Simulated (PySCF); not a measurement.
# LiBr with other numerical set-ups, part 3 of 4

PySCF 2.14.0; each run moves one setting of the base script, with the edits that it forces. The steps go on from the part before.

## 5. Spin-free X2C on

Edit 3 changes spin-free X2C: off → on.

The input, input.py:

```python
from pyscf import gto, scf, mcscf

mol = gto.M(
    atom='Li 0 0 0; Br 0 0 2.344',
    basis='jorge-dzp',
    charge=0,
    spin=0,
    verbose=4,
)
mf = scf.ROHF(mol)
mf = mf.sfx2c1e()
mf.kernel()
mc = mcscf.CASSCF(mf, 8, 6)
mc.kernel()
mc.analyze()
mf.dip_moment()
print('orbital energies (hartree):', mf.mo_energy[..., max(0, mol.nelec[1]-3):mol.nelec[0]+3].round(4))
```

Launch:

```
$ OMP_NUM_THREADS=1 python input.py
```

Output:

```text
[lines on the frontier levels of each cycle are left out]
[... 14 set-up lines left out, the same as in an earlier log ...]
number of shells = 24
number of NR pGTOs = 112
number of NR cGTOs = 58
basis = jorge-dzp
[... 2 set-up lines left out, the same as in an earlier log ...]
******** <class 'pyscf.x2c.sfx2c1e.sfX2C1eROHF'> ********
method = sfX2C1eROHF
[... 14 set-up lines left out, the same as in an earlier log ...]
******** <class 'pyscf.x2c.sfx2c1e.SpinFreeX2CHelper'> ********
approx = 1e
xuncontract = 1
[... 1 set-up line left out, the same as in an earlier log ...]
init E= -2608.52920547141
cycle= 1 E= -2608.93809817578  delta_E= -0.409  |g|= 0.271  |ddm|= 0.616
cycle= 2 E= -2608.95928899299  delta_E= -0.0212  |g|= 0.157  |ddm|= 0.436
cycle= 3 E= -2608.96165579121  delta_E= -0.00237  |g|= 0.0276  |ddm|= 0.0931
cycle= 4 E= -2608.96174636238  delta_E= -9.06e-05  |g|= 0.00473  |ddm|= 0.0181
cycle= 5 E= -2608.9617641743  delta_E= -1.78e-05  |g|= 0.00122  |ddm|= 0.00824
cycle= 6 E= -2608.9617664791  delta_E= -2.3e-06  |g|= 0.000326  |ddm|= 0.00352
cycle= 7 E= -2608.96176665633  delta_E= -1.77e-07  |g|= 9.21e-05  |ddm|= 0.00108
cycle= 8 E= -2608.96176666446  delta_E= -8.13e-09  |g|= 1.8e-05  |ddm|= 0.000226
cycle= 9 E= -2608.96176666477  delta_E= -3.11e-10  |g|= 3.57e-06  |ddm|= 4.18e-05
Extra cycle  E= -2608.96176666478  delta_E= -9.09e-12  |g|= 1.26e-06  |ddm|= 7.71e-06
converged SCF energy = -2608.96176666478

******** <class 'pyscf.mcscf.mc1step.CASSCF'> ********
CAS (3e+3e, 8o), ncore = 16, nvir = 34
max_cycle_macro = 50
max_cycle_micro = 4
conv_tol = 1e-07
conv_tol_grad = None
orbital rotation max_stepsize = 0.02
orbital rotation threshold for CI restart = 0.01
augmented hessian ah_max_cycle = 30
augmented hessian ah_conv_tol = 1e-12
augmented hessian ah_linear dependence = 1e-14
augmented hessian ah_level shift = 1e-08
augmented hessian ah_start_tol = 2.5
augmented hessian ah_start_cycle = 3
augmented hessian ah_grad_trust_region = 3
kf_trust_region = 3
kf_interval = 4
ci_response_space = 4
ci_grad_trust_region = 3
with_dep4 0
natorb = False
canonicalization = True
sorting_mo_energy = False
ao2mo_level = 2
internal_rotation = False
******** <class 'pyscf.fci.direct_spin1.FCISolver'> ********
max. cycles = 50
conv_tol = 1e-08
davidson only = False
linear dependence = 1e-12
level shift = 0.001
max iter space = 12
nroots = 1
pspace_size = 400
spin = None
CASCI E = -2608.96216257850  S^2 = 0.0000000
Set conv_tol_grad to 0.000316228
macro iter   1 ( 21 JK    4 micro), CASSCF E = -2608.97059050590  dE = -8.42792739e-03  S^2 = 0.0000000
               |grad[o]|=0.00223  |grad[c]|=0.0194  |ddm|=0.0253  |maxRot[o]|=0.305
macro iter   2 ( 21 JK    4 micro), CASSCF E = -2608.98687754296  dE = -1.62870371e-02  S^2 = 0.0000000
               |grad[o]|=0.0291  |grad[c]|=0.0211  |ddm|=0.0138  |maxRot[o]|=0.302
macro iter   3 ( 21 JK    4 micro), CASSCF E = -2608.99014777543  dE = -3.27023247e-03  S^2 = 0.0000000
               |grad[o]|=0.0157  |grad[c]|=0.00694  |ddm|=0.00602  |maxRot[o]|=0.178
macro iter   4 ( 21 JK    4 micro), CASSCF E = -2608.99098385328  dE = -8.36077846e-04  S^2 = 0.0000000
               |grad[o]|=0.00483  |grad[c]|=0.00337  |ddm|=0.00688  |maxRot[o]|=0.295
macro iter   5 ( 21 JK    4 micro), CASSCF E = -2608.99131904483  dE = -3.35191552e-04  S^2 = 0.0000000
               |grad[o]|=0.00223  |grad[c]|=0.00288  |ddm|=0.00194  |maxRot[o]|=0.309
macro iter   6 ( 21 JK    4 micro), CASSCF E = -2608.99167961360  dE = -3.60568771e-04  S^2 = 0.0000000
               |grad[o]|=0.00143  |grad[c]|=0.00451  |ddm|=0.00173  |maxRot[o]|=0.305
macro iter   7 ( 21 JK    4 micro), CASSCF E = -2608.99204046085  dE = -3.60847246e-04  S^2 = 0.0000000
               |grad[o]|=0.00152  |grad[c]|=0.00544  |ddm|=0.0018  |maxRot[o]|=0.299
macro iter   8 ( 20 JK    4 micro), CASSCF E = -2608.99208899258  dE = -4.85317332e-05  S^2 = 0.0000000
               |grad[o]|=0.0014  |grad[c]|=0.00103  |ddm|=0.00191  |maxRot[o]|=0.0867
macro iter   9 ( 15 JK    3 micro), CASSCF E = -2608.99209573934  dE = -6.74675630e-06  S^2 = 0.0000000
               |grad[o]|=0.000538  |grad[c]|=0.000393  |ddm|=0.000538  |maxRot[o]|=0.0183
macro iter  10 (  9 JK    2 micro), CASSCF E = -2608.99209633948  dE = -6.00145995e-07  S^2 = 0.0000000
               |grad[o]|=0.000168  |grad[c]|=0.000312  |ddm|=0.000184  |maxRot[o]|=0.00556
macro iter  11 (  5 JK    1 micro), CASSCF E = -2608.99209639874  dE = -5.92585820e-08  S^2 = 0.0000000
               |grad[o]|=8.01e-05  |grad[c]|=0.0002  |ddm|=5.35e-05  |maxRot[o]|=0.00125
1-step CASSCF converged in  11 macro (196 JK  38 micro) steps
CASSCF canonicalization
Density matrix diagonal elements [1.98595631e+00 1.98807669e+00 1.98807669e+00 8.22167782e-03
 1.13632905e-02 1.13632905e-02 5.83057241e-03 1.11147737e-03]
CASSCF energy = -2608.99209639874
CASCI E = -2608.99209639874  E(CI) = -8.35507394517072  S^2 = 0.0000000
Natural occ [1.98843302e+00 1.98843302e+00 1.98619977e+00 1.37960017e-02
 1.10069608e-02 1.10069608e-02 7.51383197e-04 3.72887042e-04]
Natural orbital (expansion on meta-Lowdin AOs) in CAS space
               #1        #2        #3        #4        #5
0 Li 1s          0.00000   0.00000   0.00737  -0.00445   0.00000
0 Li 2s          0.00000   0.00000   0.27078  -0.53771   0.00000
0 Li 3s         -0.00000  -0.00000  -0.02706   0.13283  -0.00000
0 Li 4s          0.00000   0.00000   0.03008  -0.10925   0.00000
0 Li 2px         0.12193  -0.03806  -0.00000   0.00000   0.46952
0 Li 2py         0.03806   0.12193  -0.00000   0.00000   0.15015
0 Li 2pz        -0.00000  -0.00000  -0.07126   0.37107  -0.00000
0 Li 3px        -0.01613   0.00504   0.00000  -0.00000  -0.08163
0 Li 3py        -0.00504  -0.01613   0.00000  -0.00000  -0.02611
0 Li 3pz         0.00000   0.00000   0.05644  -0.21778   0.00000
0 Li 3dxy        0.00000  -0.00000   0.00000  -0.00000   0.00000
0 Li 3dyz        0.01389   0.04448  -0.00000   0.00000   0.09243
0 Li 3dz^2       0.00000   0.00000   0.01329   0.03262   0.00000
0 Li 3dxz        0.04448  -0.01389  -0.00000   0.00000   0.28903
0 Li 3dx2-y2    -0.00000  -0.00000  -0.00000  -0.00000  -0.00000
1 Br 1s          0.00000   0.00000   0.00132   0.00016  -0.00000
1 Br 2s          0.00000   0.00000  -0.00099  -0.00036   0.00000
1 Br 3s         -0.00000  -0.00000  -0.17899  -0.01382   0.00000
1 Br 4s          0.00000   0.00000   0.40918   0.10399  -0.00000
1 Br 5s         -0.00000  -0.00000  -0.02167   0.33255  -0.00000
1 Br 6s          0.00000   0.00000   0.00807  -0.16185   0.00000
1 Br 7s          0.00000   0.00000   0.01080  -0.12635   0.00000
1 Br 8s         -0.00000  -0.00000  -0.00211  -0.00538   0.00000
1 Br 2px        -0.00010   0.00003   0.00000   0.00000   0.00013
1 Br 2py        -0.00003  -0.00010   0.00000   0.00000   0.00004
1 Br 2pz        -0.00000  -0.00000  -0.00040  -0.00014   0.00000
1 Br 3px         0.03017  -0.00942  -0.00000  -0.00000  -0.00092
1 Br 3py         0.00942   0.03017  -0.00000  -0.00000  -0.00030
1 Br 3pz         0.00000   0.00000   0.02514   0.00151  -0.00000
1 Br 4px        -0.94434   0.29480   0.00000   0.00000   0.10513
1 Br 4py        -0.29480  -0.94434   0.00000   0.00000   0.03362
1 Br 4pz        -0.00000  -0.00000  -0.84532  -0.20546   0.00000
1 Br 5px        -0.02687   0.00839   0.00000  -0.00000  -0.56330
1 Br 5py        -0.00839  -0.02687   0.00000  -0.00000  -0.18014
1 Br 5pz        -0.00000  -0.00000  -0.02473   0.39578  -0.00000
1 Br 6px        -0.02414   0.00754   0.00000  -0.00000  -0.50275
1 Br 6py        -0.00754  -0.02414   0.00000  -0.00000  -0.16078
1 Br 6pz        -0.00000  -0.00000  -0.02226   0.35446  -0.00000
1 Br 7px         0.00678  -0.00212  -0.00000   0.00000   0.12052
1 Br 7py         0.00212   0.00678  -0.00000   0.00000   0.03854
1 Br 7pz         0.00000   0.00000   0.00615  -0.08134   0.00000
1 Br 3dxy       -0.00000   0.00000   0.00000   0.00000   0.00000
1 Br 3dyz       -0.00126  -0.00402  -0.00000   0.00000   0.00057
1 Br 3dz^2      -0.00000  -0.00000  -0.00230  -0.00122   0.00000
1 Br 3dxz       -0.00402   0.00126  -0.00000   0.00000   0.00177
1 Br 3dx2-y2     0.00000   0.00000   0.00000   0.00000  -0.00000
1 Br 4dxy       -0.00000   0.00000  -0.00000   0.00000   0.00000
1 Br 4dyz       -0.00206  -0.00659   0.00000  -0.00000   0.00973
1 Br 4dz^2      -0.00000  -0.00000  -0.00823  -0.01346   0.00000
1 Br 4dxz       -0.00659   0.00206   0.00000  -0.00000   0.03043
1 Br 4dx2-y2     0.00000   0.00000  -0.00000   0.00000  -0.00000
1 Br 4f-3        0.00000  -0.00000   0.00000  -0.00000   0.00000
1 Br 4f-2       -0.00000   0.00000   0.00000  -0.00000  -0.00000
1 Br 4f-1        0.00002   0.00006  -0.00000   0.00000   0.00003
1 Br 4f+0        0.00000   0.00000   0.00006  -0.00003   0.00000
1 Br 4f+1        0.00006  -0.00002  -0.00000   0.00000   0.00009
1 Br 4f+2        0.00000   0.00000   0.00000  -0.00000   0.00000
1 Br 4f+3       -0.00000  -0.00000  -0.00000   0.00000  -0.00000
               #6        #7        #8
0 Li 1s          0.00000   0.00109   0.00042
0 Li 2s          0.00000   0.04636   0.11000
0 Li 3s         -0.00000   0.23012  -0.25978
0 Li 4s          0.00000  -0.16935   0.18859
0 Li 2px        -0.15015  -0.00000   0.00000
0 Li 2py         0.46952  -0.00000   0.00000
0 Li 2pz        -0.00000  -0.15167  -0.27426
0 Li 3px         0.02611   0.00000   0.00000
0 Li 3py        -0.08163   0.00000   0.00000
0 Li 3pz         0.00000  -0.22690   0.26844
0 Li 3dxy       -0.00000   0.00000   0.00000
0 Li 3dyz        0.28903  -0.00000  -0.00000
0 Li 3dz^2       0.00000  -0.13039  -0.06900
0 Li 3dxz       -0.09243  -0.00000  -0.00000
0 Li 3dx2-y2    -0.00000   0.00000   0.00000
1 Br 1s         -0.00000  -0.00011  -0.00001
1 Br 2s          0.00000  -0.00014   0.00079
1 Br 3s          0.00000   0.00526   0.00403
1 Br 4s         -0.00000  -0.01896  -0.02440
1 Br 5s         -0.00000  -0.61429   0.26592
[... 23 lines left out ...]
1 Br 3dz^2       0.00000  -0.00126   0.00283
1 Br 3dxz       -0.00057  -0.00000  -0.00000
1 Br 3dx2-y2    -0.00000  -0.00000   0.00000
1 Br 4dxy       -0.00000  -0.00000   0.00000
1 Br 4dyz        0.03043   0.00000   0.00000
1 Br 4dz^2       0.00000  -0.23975  -0.73467
1 Br 4dxz       -0.00973   0.00000   0.00000
1 Br 4dx2-y2    -0.00000  -0.00000   0.00000
1 Br 4f-3        0.00000  -0.00000  -0.00000
1 Br 4f-2        0.00000  -0.00000   0.00000
1 Br 4f-1        0.00009   0.00000   0.00000
1 Br 4f+0        0.00000  -0.00110  -0.00372
1 Br 4f+1       -0.00003   0.00000   0.00000
1 Br 4f+2        0.00000  -0.00000   0.00000
1 Br 4f+3       -0.00000  -0.00000   0.00000
<mo_coeff-mcscf|mo_coeff-hf>  1      1        1.00000000
<mo_coeff-mcscf|mo_coeff-hf>  2      2        0.99999999
<mo_coeff-mcscf|mo_coeff-hf>  3      3        0.99999999
<mo_coeff-mcscf|mo_coeff-hf>  4      4        0.99985589
<mo_coeff-mcscf|mo_coeff-hf>  5      5        0.99985589
<mo_coeff-mcscf|mo_coeff-hf>  6      6        0.99996922
<mo_coeff-mcscf|mo_coeff-hf>  7      7        0.99982764
<mo_coeff-mcscf|mo_coeff-hf>  8      8        0.97827874
<mo_coeff-mcscf|mo_coeff-hf>  9      9        0.97827874
<mo_coeff-mcscf|mo_coeff-hf>  10     10       0.99999089
<mo_coeff-mcscf|mo_coeff-hf>  11     11       0.82693246
<mo_coeff-mcscf|mo_coeff-hf>  11     12       0.56227448
<mo_coeff-mcscf|mo_coeff-hf>  12     11      -0.56227448
<mo_coeff-mcscf|mo_coeff-hf>  12     12       0.82693246
<mo_coeff-mcscf|mo_coeff-hf>  13     13       0.99998468
<mo_coeff-mcscf|mo_coeff-hf>  14     14       0.99998468
<mo_coeff-mcscf|mo_coeff-hf>  15     15       0.99999938
<mo_coeff-mcscf|mo_coeff-hf>  16     16       0.85353614
<mo_coeff-mcscf|mo_coeff-hf>  16     17      -0.52102302
<mo_coeff-mcscf|mo_coeff-hf>  17     16       0.52088715
<mo_coeff-mcscf|mo_coeff-hf>  17     17       0.85328935
<mo_coeff-mcscf|mo_coeff-hf>  18     18       0.99957880
<mo_coeff-mcscf|mo_coeff-hf>  19     19       0.99957880
<mo_coeff-mcscf|mo_coeff-hf>  20     27       0.65337960
<mo_coeff-mcscf|mo_coeff-hf>  20     32       0.40218653
<mo_coeff-mcscf|mo_coeff-hf>  20     33      -0.57997304
<mo_coeff-mcscf|mo_coeff-hf>  21     30       0.40527499
<mo_coeff-mcscf|mo_coeff-hf>  21     34      -0.54978750
<mo_coeff-mcscf|mo_coeff-hf>  21     35      -0.45671681
<mo_coeff-mcscf|mo_coeff-hf>  22     31       0.40527499
<mo_coeff-mcscf|mo_coeff-hf>  22     34      -0.45671681
<mo_coeff-mcscf|mo_coeff-hf>  22     35       0.54978750
<mo_coeff-mcscf|mo_coeff-hf>  23     36       0.78506470
<mo_coeff-mcscf|mo_coeff-hf>  24     32      -0.49474212
<mo_coeff-mcscf|mo_coeff-hf>  24     33      -0.53522393
<mo_coeff-mcscf|mo_coeff-hf>  24     42      -0.60719637
<mo_coeff-mcscf|mo_coeff-hf>  25     20       0.95721593
<mo_coeff-mcscf|mo_coeff-hf>  26     22      -0.80883571
<mo_coeff-mcscf|mo_coeff-hf>  26     25       0.54231712
<mo_coeff-mcscf|mo_coeff-hf>  27     21      -0.80883571
<mo_coeff-mcscf|mo_coeff-hf>  27     26       0.54231713
<mo_coeff-mcscf|mo_coeff-hf>  28     23       0.71023866
<mo_coeff-mcscf|mo_coeff-hf>  28     24       0.67329236
<mo_coeff-mcscf|mo_coeff-hf>  29     25       0.74720266
<mo_coeff-mcscf|mo_coeff-hf>  29     31      -0.41924880
<mo_coeff-mcscf|mo_coeff-hf>  30     26       0.74720266
<mo_coeff-mcscf|mo_coeff-hf>  30     30      -0.41924880
<mo_coeff-mcscf|mo_coeff-hf>  31     23      -0.49755162
<mo_coeff-mcscf|mo_coeff-hf>  31     24       0.61455591
<mo_coeff-mcscf|mo_coeff-hf>  31     32       0.48577528
<mo_coeff-mcscf|mo_coeff-hf>  32     28       0.99985233
<mo_coeff-mcscf|mo_coeff-hf>  33     29       0.99985233
<mo_coeff-mcscf|mo_coeff-hf>  34     27       0.63864523
<mo_coeff-mcscf|mo_coeff-hf>  34     33       0.51939628
<mo_coeff-mcscf|mo_coeff-hf>  35     30       0.50141983
<mo_coeff-mcscf|mo_coeff-hf>  35     34       0.53719662
<mo_coeff-mcscf|mo_coeff-hf>  35     35       0.42749585
<mo_coeff-mcscf|mo_coeff-hf>  36     31      -0.50141983
<mo_coeff-mcscf|mo_coeff-hf>  36     34      -0.42749585
<mo_coeff-mcscf|mo_coeff-hf>  36     35       0.53719662
<mo_coeff-mcscf|mo_coeff-hf>  37     37       0.95062517
<mo_coeff-mcscf|mo_coeff-hf>  38     36       0.49378212
<mo_coeff-mcscf|mo_coeff-hf>  38     42       0.67297278
<mo_coeff-mcscf|mo_coeff-hf>  39     38       0.99999273
<mo_coeff-mcscf|mo_coeff-hf>  40     39       0.99999273
<mo_coeff-mcscf|mo_coeff-hf>  41     41       0.98178011
<mo_coeff-mcscf|mo_coeff-hf>  42     40       0.98178011
<mo_coeff-mcscf|mo_coeff-hf>  43     43       0.99999037
<mo_coeff-mcscf|mo_coeff-hf>  44     44       0.99601417
<mo_coeff-mcscf|mo_coeff-hf>  45     45       0.99601417
<mo_coeff-mcscf|mo_coeff-hf>  46     46       0.99993581
<mo_coeff-mcscf|mo_coeff-hf>  47     47       0.99993581
<mo_coeff-mcscf|mo_coeff-hf>  48     48       1.00000000
<mo_coeff-mcscf|mo_coeff-hf>  49     49       1.00000000
<mo_coeff-mcscf|mo_coeff-hf>  50     50       0.91380323
<mo_coeff-mcscf|mo_coeff-hf>  50     51      -0.40603782
<mo_coeff-mcscf|mo_coeff-hf>  51     50       0.40603782
<mo_coeff-mcscf|mo_coeff-hf>  51     51       0.91380323
<mo_coeff-mcscf|mo_coeff-hf>  52     52       0.99991999
<mo_coeff-mcscf|mo_coeff-hf>  53     53       0.99998625
<mo_coeff-mcscf|mo_coeff-hf>  54     54       0.99996521
<mo_coeff-mcscf|mo_coeff-hf>  55     55       0.99996521
<mo_coeff-mcscf|mo_coeff-hf>  56     56       0.99999946
<mo_coeff-mcscf|mo_coeff-hf>  57     57       1.00000000
<mo_coeff-mcscf|mo_coeff-hf>  58     58       1.00000000
** Largest CI components **
  [alpha occ-orbitals] [beta occ-orbitals]            CI coefficient
  [0 1 2]              [0 1 2]                        -0.990235814021
 ** Mulliken pop on meta-lowdin orthogonal AOs  **
 ** Mulliken pop  **
pop of  0 Li 1s           1.99971
pop of  0 Li 2s           0.15526
pop of  0 Li 3s           0.00204
pop of  0 Li 4s           0.00250
pop of  0 Li 2px          0.03514
pop of  0 Li 2py          0.03514
pop of  0 Li 2pz          0.01207
pop of  0 Li 3px          0.00065
pop of  0 Li 3py          0.00065
pop of  0 Li 3pz          0.00839
pop of  0 Li 3dxy         0.00001
pop of  0 Li 3dyz         0.00537
pop of  0 Li 3dz^2        0.00064
pop of  0 Li 3dxz         0.00537
pop of  0 Li 3dx2-y2      0.00001
pop of  1 Br 1s           1.99997
pop of  1 Br 2s           1.99994
pop of  1 Br 3s           1.99893
pop of  1 Br 4s           1.95096
pop of  1 Br 5s           0.00279
pop of  1 Br 6s           0.00063
pop of  1 Br 7s           0.00053
pop of  1 Br 8s           0.00004
pop of  1 Br 2px          2.00000
pop of  1 Br 2py          2.00000
pop of  1 Br 2pz          2.00000
pop of  1 Br 3px          1.99998
pop of  1 Br 3py          1.99998
pop of  1 Br 3pz          1.99998
pop of  1 Br 4px          1.94820
pop of  1 Br 4py          1.94820
pop of  1 Br 4pz          1.85950
pop of  1 Br 5px          0.00543
pop of  1 Br 5py          0.00543
pop of  1 Br 5pz          0.00372
pop of  1 Br 6px          0.00434
pop of  1 Br 6py          0.00434
pop of  1 Br 6pz          0.00301
pop of  1 Br 7px          0.00028
pop of  1 Br 7py          0.00028
pop of  1 Br 7pz          0.00019
pop of  1 Br 3dxy         1.99999
pop of  1 Br 3dyz         1.99994
pop of  1 Br 3dz^2        1.99993
pop of  1 Br 3dxz         1.99994
pop of  1 Br 3dx2-y2      1.99999
pop of  1 Br 4dxy         0.00001
pop of  1 Br 4dyz         0.00011
pop of  1 Br 4dz^2        0.00039
pop of  1 Br 4dxz         0.00011
pop of  1 Br 4dx2-y2      0.00001
pop of  1 Br 4f-3         0.00000
pop of  1 Br 4f-2         0.00000
pop of  1 Br 4f-1         0.00000
pop of  1 Br 4f+0         0.00000
pop of  1 Br 4f+1         0.00000
pop of  1 Br 4f+2         0.00000
pop of  1 Br 4f+3         0.00000
 ** Mulliken atomic charges  **
charge of    0Li =      0.73705
charge of    1Br =     -0.73705
Mulliken spin population analysis on meta-Lowdin AOs:
 ** Mulliken pop on meta-lowdin orthogonal AOs  **
 ** Mulliken pop  **
pop of  0 Li 1s          -0.00000
pop of  0 Li 2s           0.00000
pop of  0 Li 3s           0.00000
pop of  0 Li 4s           0.00000
pop of  0 Li 2px          0.00000
pop of  0 Li 2py         -0.00000
pop of  0 Li 2pz         -0.00000
pop of  0 Li 3px          0.00000
pop of  0 Li 3py         -0.00000
pop of  0 Li 3pz         -0.00000
pop of  0 Li 3dxy         0.00000
pop of  0 Li 3dyz        -0.00000
pop of  0 Li 3dz^2       -0.00000
pop of  0 Li 3dxz         0.00000
pop of  0 Li 3dx2-y2      0.00000
pop of  1 Br 1s          -0.00000
pop of  1 Br 2s          -0.00000
pop of  1 Br 3s          -0.00000
pop of  1 Br 4s          -0.00000
pop of  1 Br 5s          -0.00000
pop of  1 Br 6s          -0.00000
pop of  1 Br 7s          -0.00000
pop of  1 Br 8s          -0.00000
pop of  1 Br 2px         -0.00000
pop of  1 Br 2py         -0.00000
pop of  1 Br 2pz          0.00000
pop of  1 Br 3px          0.00000
pop of  1 Br 3py         -0.00000
pop of  1 Br 3pz          0.00000
pop of  1 Br 4px          0.00000
pop of  1 Br 4py          0.00000
pop of  1 Br 4pz          0.00000
pop of  1 Br 5px         -0.00000
pop of  1 Br 5py          0.00000
pop of  1 Br 5pz         -0.00000
pop of  1 Br 6px         -0.00000
pop of  1 Br 6py          0.00000
pop of  1 Br 6pz         -0.00000
pop of  1 Br 7px          0.00000
pop of  1 Br 7py          0.00000
pop of  1 Br 7pz         -0.00000
pop of  1 Br 3dxy         0.00000
pop of  1 Br 3dyz         0.00000
pop of  1 Br 3dz^2        0.00000
pop of  1 Br 3dxz         0.00000
pop of  1 Br 3dx2-y2     -0.00000
pop of  1 Br 4dxy        -0.00000
pop of  1 Br 4dyz         0.00000
pop of  1 Br 4dz^2        0.00000
pop of  1 Br 4dxz        -0.00000
pop of  1 Br 4dx2-y2     -0.00000
pop of  1 Br 4f-3         0.00000
pop of  1 Br 4f-2        -0.00000
pop of  1 Br 4f-1        -0.00000
pop of  1 Br 4f+0        -0.00000
pop of  1 Br 4f+1         0.00000
pop of  1 Br 4f+2        -0.00000
pop of  1 Br 4f+3        -0.00000
 ** Mulliken atomic charges  **
charge of    0Li =      3.00000
charge of    1Br =     35.00000
spop of 0 Li 1s        -0.00000
spop of 0 Li 2s         0.00000
spop of 0 Li 3s         0.00000
spop of 0 Li 4s         0.00000
spop of 0 Li 2px        0.00000
spop of 0 Li 2py       -0.00000
spop of 0 Li 2pz       -0.00000
spop of 0 Li 3px        0.00000
spop of 0 Li 3py       -0.00000
spop of 0 Li 3pz       -0.00000
spop of 0 Li 3dxy       0.00000
spop of 0 Li 3dyz      -0.00000
spop of 0 Li 3dz^2     -0.00000
spop of 0 Li 3dxz       0.00000
spop of 0 Li 3dx2-y2    0.00000
spop of 1 Br 1s        -0.00000
spop of 1 Br 2s        -0.00000
spop of 1 Br 3s        -0.00000
spop of 1 Br 4s        -0.00000
spop of 1 Br 5s        -0.00000
spop of 1 Br 6s        -0.00000
spop of 1 Br 7s        -0.00000
spop of 1 Br 8s        -0.00000
spop of 1 Br 2px       -0.00000
spop of 1 Br 2py       -0.00000
spop of 1 Br 2pz        0.00000
spop of 1 Br 3px        0.00000
spop of 1 Br 3py       -0.00000
spop of 1 Br 3pz        0.00000
spop of 1 Br 4px        0.00000
spop of 1 Br 4py        0.00000
spop of 1 Br 4pz        0.00000
spop of 1 Br 5px       -0.00000
spop of 1 Br 5py        0.00000
spop of 1 Br 5pz       -0.00000
spop of 1 Br 6px       -0.00000
spop of 1 Br 6py        0.00000
spop of 1 Br 6pz       -0.00000
spop of 1 Br 7px        0.00000
spop of 1 Br 7py        0.00000
spop of 1 Br 7pz       -0.00000
spop of 1 Br 3dxy       0.00000
spop of 1 Br 3dyz       0.00000
spop of 1 Br 3dz^2      0.00000
spop of 1 Br 3dxz       0.00000
spop of 1 Br 3dx2-y2   -0.00000
spop of 1 Br 4dxy      -0.00000
spop of 1 Br 4dyz       0.00000
spop of 1 Br 4dz^2      0.00000
spop of 1 Br 4dxz      -0.00000
spop of 1 Br 4dx2-y2   -0.00000
spop of 1 Br 4f-3       0.00000
spop of 1 Br 4f-2      -0.00000
spop of 1 Br 4f-1      -0.00000
spop of 1 Br 4f+0      -0.00000
spop of 1 Br 4f+1       0.00000
spop of 1 Br 4f+2      -0.00000
spop of 1 Br 4f+3      -0.00000
Mulliken atomic spins:
spin of  0Li =      0.00000
spin of  1Br =      0.00000
Dipole moment(X, Y, Z, Debye): -0.00000,  0.00000, -8.21452
orbital energies (hartree): [-0.3644 -0.3394 -0.3394 -0.0175  0.0375  0.0375]
```

It took 11 s on 1 thread of Arm Neoverse N1, shared host.

Outcome: E(SCF) = -2608.961767 Eh, 9 cycles, E(CAS) − E(SCF) = -0.03033 Eh, μ = 8.21 D (of the SCF density).

Natural occupations of the active orbitals: 1.99, 1.99, 1.99, 0.01, 0.01, 0.01, 0.00, 0.00. All lie within 0.1 of a whole number.

(Part 3 of 4 ends here.)
